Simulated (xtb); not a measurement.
# GFN1-xTB (ddCOSMO ether) run of InHSBrF (SMILES [F][In]([SH])[Br])

Aim: a structure relaxation of InHSBrF. 

The calculation is run with xtb 6.7.1.

6 further runs of the same task are left out: 2 that didn't finish, 4 set aside as unsound or not needed.

### 1 The structure to begin with

InHSBrF has 5 atoms, charge 0, and is taken as a singlet. SMILES: `[F][In]([SH])[Br]`. Geometry: relaxed at PBE0-D4/def2-TZVP. This is one conformer, not always the lowest. The run starts from this shape.

Bond lengths: F1–In2 1.935 Å, In2–S3 2.351 Å, In2–Br4 2.439 Å, S3–H5 1.345 Å. Angles: F1–In2–S3 118.0°, F1–In2–Br4 115.3°, S3–In2–Br4 126.7°, In2–S3–H5 92.1°.

### 2 A structure relaxation at GFN1-xTB (ddCOSMO ether)

xcontrol

```
$opt
   exact rf
$end
```

mol.coord

```
$coord
     -2.151831138111     -1.990070581843      3.584432513190  f
     -0.620397086715     -0.723954078344      0.514194478511  in
      2.090226066449      2.782054800674      0.829778741323  s
     -1.755933515002     -2.991814400508     -3.333665856452  br
      2.532233006999      2.784700417249     -1.672974538131  h
$end
```

Launch:

```sh
$ xtb mol.coord --input xcontrol --cosmo ether --pop --gfn1 --opt loose > out.txt
```

The log of the run:

```text
* xtb version 6.7.1
[...]
[WARNING] Please study the warnings concerning your input carefully
-1- prog_main_parseArguments: The use of '--gfn1' is discouraged, please use '--gfn 1' next time
########################################################################
[...]
      * Solvation model:               COSMO
        Solvent                        ether
[...]
        Solvent mass                       7.4120E+01 g/mol
[...]
          :  # basis functions                  36          :
[...]
          :  # electrons                        24          :
[...]
          :  Hamiltonian                  GFN1-xTB          :
[...]
          :  net charge                          0          :
          :  unpaired electrons                  0          :
[...]
   *** convergence criteria satisfied after 11 iterations ***
[...]
   *** GEOMETRY OPTIMIZATION CONVERGED AFTER 8 ITERATIONS ***
[...]
   *** convergence criteria satisfied after 3 iterations ***
[...]
         ::                     SUMMARY                     ::
         :::::::::::::::::::::::::::::::::::::::::::::::::::::
         :: total energy             -14.896405747317 Eh    ::
         :: total w/o Gsasa/hb       -14.883458039402 Eh    ::
         :: gradient norm              0.001910368100 Eh/a0 ::
         :: HOMO-LUMO gap              3.543635908564 eV    ::
         ::.................................................::
         :: SCC energy               -14.925114396676 Eh    ::
         :: -> electrostatic           0.053523021832 Eh    ::
         :: -> Gsolv                  -0.023576480594 Eh    ::
         ::    -> Gelec               -0.010628772679 Eh    ::
         ::    -> Gsasa               -0.012947707915 Eh    ::
         ::    -> Ghb                  0.000000000000 Eh    ::
         ::    -> Gshift               0.000000000000 Eh    ::
         :: repulsion energy           0.030396096802 Eh    ::
         :: dispersion energy         -0.001687447441 Eh    ::
         :: halogen bond corr.        -0.000000000001 Eh    ::
[...]
        12        2.0000           -0.4222474             -11.4899 (HOMO)
        13                         -0.2920212              -7.9463 (LUMO)
[...]
     #   Z sym  total        # sym  WBO       # sym  WBO       # sym  WBO
 ---------------------------------------------------------------------------
     1   9 f    0.940 --     2 in   0.665     3 s    0.153     4 br   0.121
     2  49 in   2.427 --     4 br   0.885     3 s    0.857     1 f    0.665
     3  16 s    2.245 --     5 h    0.950     2 in   0.857     4 br   0.285
                             1 f    0.153
     4  35 br   1.293 --     2 in   0.885     3 s    0.285     1 f    0.121
     5   1 h    0.974 --     3 s    0.950
 ---------------------------------------------------------------------------
[...]
          | TOTAL ENERGY              -14.896405747317 Eh   |
          | GRADIENT NORM               0.001910368100 Eh/α |
          | HOMO-LUMO GAP               3.543635908564 eV   |
           -------------------------------------------------
[...]
```

Standard error:

```text
normal termination of xtb
```

Run time: 0.35 s. Hardware: 1 thread of AMD EPYC 7R43 (Zen 3), shared host.

Step by step:

| step | energy from the first frame kept (eV) |
| --- | --- |
| 0 | 0.0000 |
| 1 | 0.1920 |
| 2 | -0.0431 |
| 3 | 0.0170 |
| 4 | -0.0978 |
| 5 | -0.1011 |
| 6 | -0.1031 |
| 7 | -0.1041 |

After the run. Bond lengths: F1–In2 1.953 Å, In2–S3 2.378 Å, In2–Br4 2.538 Å, S3–H5 1.324 Å. Angles: F1–In2–S3 114.0°, F1–In2–Br4 109.9°, S3–In2–Br4 136.1°, In2–S3–H5 93.1°.

### 3 Summary of results

At GFN1-xTB (ddCOSMO ether):

```
                  quantity         value
   total energy at the end  -14.89641 Eh
             dipole moment        5.09 D
               HOMO energy     -11.49 eV
               LUMO energy      -7.95 eV
             HOMO–LUMO gap       3.54 eV
         dispersion energy  -4.43 kJ/mol
solvent term in the energy  -61.9 kJ/mol
```

In words: At the final geometry: Bond lengths: F1–In2 1.953 Å, In2–S3 2.378 Å, In2–Br4 2.538 Å, S3–H5 1.324 Å. Angles: F1–In2–S3 114.0°, F1–In2–Br4 109.9°, S3–In2–Br4 136.1°, In2–S3–H5 93.1°. The optimisation took 8 steps and changed the energy by -0.104 eV. Mulliken charges run from -0.44 on F1 to +0.51 on In2.
